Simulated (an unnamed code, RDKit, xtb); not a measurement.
# C5H7FO: which of the isomers drawn lies lowest?, part 2 of 2

Which of a sample of isomers of C5H7FO is the most stable in the gas at 298.15 K, and what are its properties? The sample is small against all isomers, and the most stable one of this formula need not be in it.

xtb, the unnamed code and PySCF; isolated molecules. Earlier steps stand in the parts before.

### 10 c221a at MP2/def2-TZVPP

input.yaml reads:

```yaml
crystal:
  periodic: [false, false, false]
  atoms:
    - {symbol: C, position_ang: [-2.427356, -0.311788, 0.567602]}
    - {symbol: C, position_ang: [-1.108804, 0.157506, -0.018885]}
    - {symbol: C, position_ang: [-1.152442, 1.496717, -0.650927]}
    - {symbol: C, position_ang: [-0.112507, 2.118145, -1.239506]}
    - {symbol: C, position_ang: [1.290498, 1.667735, -1.411598]}
    - {symbol: F, position_ang: [-0.331130, 3.333609, -1.764559]}
    - {symbol: O, position_ang: [-0.111033, -0.541055, 0.042597]}
    - {symbol: H, position_ang: [-2.787689, 0.405176, 1.323873]}
    - {symbol: H, position_ang: [-3.197798, -0.361781, -0.219903]}
    - {symbol: H, position_ang: [-2.297246, -1.301289, 1.023363]}
    - {symbol: H, position_ang: [-2.104560, 2.032724, -0.644798]}
    - {symbol: H, position_ang: [1.420836, 0.670193, -0.979397]}
    - {symbol: H, position_ang: [1.969504, 2.387484, -0.924266]}
    - {symbol: H, position_ang: [1.544383, 1.659089, -2.484763]}
basis:
  gaussian: {orbitals: def2-TZVPP}
correlation: {method: mp2, frozen_orbitals: {O: 1, H: 0, C: 1, F: 1}}
```

The run is started by

```bash
$ dft run input.yaml --threads 4 --pin off --max-ram 7830MiB --events-out events.jsonl --progress --plain --runs-dir runs
```

The program printed:

```text
Warning: RAYON_NUM_THREADS=4 ignored (pool sized by the plan → 4); use --threads N
Functional definition: HF
  name "HF"
  exchange = exact_x
  correlation = 0
1918 factors; integrals over basis functions are off by at most 1.0e-3 eV
mean field evaluation 1: about -10003.8909 eV, gradient 4.8e1 eV
mean field evaluation 2: about -10004.2223 eV, gradient 4.8e1 eV
mean field evaluation 4: about -10009.5435 eV, gradient 6.7e0 eV
mean field evaluation 8: about -10009.6958 eV, gradient 7.3e-1 eV
mean field evaluation 16: about -10009.6996 eV, gradient 1.8e-6 eV
mean field -10009.69960003 eV, -367.8496754829 hartree, gradient 1.8e-6 eV, S^2 0.000000; 0 other end points of the search recorded, 0 dependent functions left out
7 core orbitals not correlated: weight in the atoms' cores, before any rotation towards them, 1.000 or more for the frozen orbitals, at most 0.000 for the correlated occupied ones
reference -10009.69960003 eV, -367.8496754829 hartree; 20, 20 occupied and 288, 288 virtual orbitals, 1918 factors
second order -35.20421986 eV of doubles, -0.00000000 eV of singles
Total energy: -10044.90381988 eV, -369.1434067003 hartree
```

It took 3 s on 4 threads of AMD EPYC 9R45 (Zen 5), shared host; peak memory 1 GiB.

### 11 c821a at CCSD(T)/def2-SVP

input.yaml reads:

```yaml
basis:
  gaussian: {orbitals: def2-SVP}
crystal:
  periodic: [false, false, false]
  atoms:
    - {symbol: C, position_ang: [-0.909167, 1.265699, 1.038343]}
    - {symbol: C, position_ang: [-1.025131, 0.037394, 0.518519]}
    - {symbol: C, position_ang: [-0.832190, -0.189781, -0.959641]}
    - {symbol: C, position_ang: [-0.827859, 1.154250, -1.698242]}
    - {symbol: C, position_ang: [-0.018560, 2.179096, -0.913281]}
    - {symbol: F, position_ang: [-1.136296, 1.535165, 2.318481]}
    - {symbol: O, position_ang: [-0.567439, 2.387874, 0.392887]}
    - {symbol: H, position_ang: [-1.284395, -0.783433, 1.187759]}
    - {symbol: H, position_ang: [0.111436, -0.734043, -1.153011]}
    - {symbol: H, position_ang: [-1.635914, -0.833751, -1.355017]}
    - {symbol: H, position_ang: [-1.859101, 1.530470, -1.803606]}
    - {symbol: H, position_ang: [-0.409968, 1.056197, -2.712513]}
    - {symbol: H, position_ang: [-0.016959, 3.166325, -1.394394]}
    - {symbol: H, position_ang: [1.028308, 1.841575, -0.801301]}
magnetization: {spin_polarized: false, initial_magnetization: 0}
correlation: {method: ccsd_t, frozen_orbitals: {O: 1, H: 0, C: 1, F: 1}}
```

The run is started by

```bash
$ dft run input.yaml --threads 4 --pin off --max-ram 7830MiB --events-out events.jsonl --progress --plain --runs-dir runs
```

The program printed, cut to the lines that bear on the results:

```text
Warning: RAYON_NUM_THREADS=4 ignored (pool sized by the plan → 4); use --threads N
[... 2 set-up lines as earlier in the session ...]
[...]
1357 factors; integrals over basis functions are off by at most 1.4e-3 eV
[...]
mean field -9997.75202438 eV, -367.4106101763 hartree, gradient 1.0e-6 eV, S^2 0.000000; 0 other end points of the search recorded, 0 dependent functions left out
7 core orbitals not correlated: weight in the atoms' cores, before any rotation towards them, 1.000 or more for the frozen orbitals, at most 0.000 for the correlated occupied ones
reference -9997.75202438 eV, -367.4106101763 hartree; 20, 20 occupied and 106, 106 virtual orbitals, 1357 factors
second order -28.24111582 eV of doubles, -0.00000000 eV of singles
cycle   1  -28.83432551 eV  change   -5.9e-1 eV  update   1.2e-1
[...]
cycle   9  -29.69007014 eV  change   -4.3e-6 eV  update   1.8e-5
perturbative correction -0.92413844 eV, -0.0339614612 hartree
Total energy: -10028.36623296 eV, -368.5356615904 hartree
```

Run time: 6.6 s. Hardware: 4 threads of AMD EPYC 9R45 (Zen 5), shared host; peak memory 1.1 GiB.

For c221a the log finds that unrestricted Hartree-Fock orbitals lie lower, a sign to watch the closed-shell reference there.

### 12 The ranking

Energies in kcal/mol from c221a; G adds the thermal terms to the CCSD(T)/def2-SVP + MP2/def2-TZVPP - MP2/def2-SVP energy. The columns left of the relaxed level are at the tight-binding geometries.

```tsv
label	SMILES	spin	GFN2-xTB	HF/STO-3G	r2SCAN-D4/def2-SVP	B3LYP-D3(BJ)/def2-SVP	HF/def2-SVP	MP2/def2-SVP	CCSD(T)/def2-SVP + MP2/def2-TZVPP - MP2/def2-SVP	G	share at equilibrium	T1
c221a	CC(=O)/C=C(\C)F	singlet	0.0	0.0	0.0	0.0	0.0	0.0	0.0	0.0	100.0 %	0.014
c333a	C[C@@H]1C=CO[C@H]1F	singlet	-11.4	-23.6	7.1	8.0	6.7	5.0	2.4	5.9	< 0.1 %	0.012
c821a	FC1=CCCCO1	singlet	-12.7	-29.3	4.7	5.7	5.8	4.6	4.1	8.8	< 0.1 %	0.011
```

Lowest found: c221a, `CC(=O)/C=C(\C)F`, a singlet. Bond lengths: C1–C2 1.517 Å, C2–C3 1.482 Å, C3–C4 1.347 Å, C4–C5 1.484 Å, C4–F6 1.342 Å, C2–O7 1.220 Å, C1–H8 1.103 Å, C1–H9 1.103 Å, C1–H10 1.097 Å, C3–H11 1.093 Å, C5–H12 1.095 Å, C5–H13 1.103 Å, C5–H14 1.103 Å. Some angles: C1–C2–C3 114.8°, C1–C2–O7 120.9°, C3–C2–O7 124.3°, C2–C3–C4 125.5°, C3–C4–C5 129.9°, C3–C4–F6 117.6°, C5–C4–F6 112.6°, C2–C1–H8 110.4°, C2–C1–H9 110.2°, C2–C1–H10 109.7°.

```xyz
14

C    -2.4274   -0.3118    0.5676
C    -1.1088    0.1575   -0.0189
C    -1.1524    1.4967   -0.6509
C    -0.1125    2.1181   -1.2395
C     1.2905    1.6677   -1.4116
F    -0.3311    3.3336   -1.7646
O    -0.1110   -0.5411    0.0426
H    -2.7877    0.4052    1.3239
H    -3.1978   -0.3618   -0.2199
H    -2.2972   -1.3013    1.0234
H    -2.1046    2.0327   -0.6448
H     1.4208    0.6702   -0.9794
H     1.9695    2.3875   -0.9243
H     1.5444    1.6591   -2.4848
```

### 13 Results

The summary covers parts 1 to 2.

```
                                 quantity                                                                     value
                   lowest structure found                                                  CC(=O)/C=C(\C)F, singlet
                            next finalist                    C[C@@H]1C=CO[C@H]1F, singlet, 5.9 kcal/mol higher in G
share at equilibrium, among the finalists                                                                   100.0 %
                                   funnel  27 starts, 26 minima at GFN2-xTB, 11 screening runs, 3 relaxed, 3 ranked
```

In words: The lowest structure found is `CC(=O)/C=C(\C)F`. The margin of 5.9 kcal/mol over the next finalist is beyond the usual error of the last level; it says nothing of structures that weren't ranked. r2SCAN-D4/def2-SVP, B3LYP-D3(BJ)/def2-SVP, HF/def2-SVP and MP2/def2-SVP already put its bonding pattern lowest among the structures in one piece; GFN2-xTB and HF/STO-3G favour the singlet FC1=CCCCO1. The search is not exhaustive (a finite list of starts, one conformer a finalist), so a lower isomer can't be ruled out. Only 14 drawn patterns were tried, so whole families of isomers are missing, and the result ranks this sample alone.
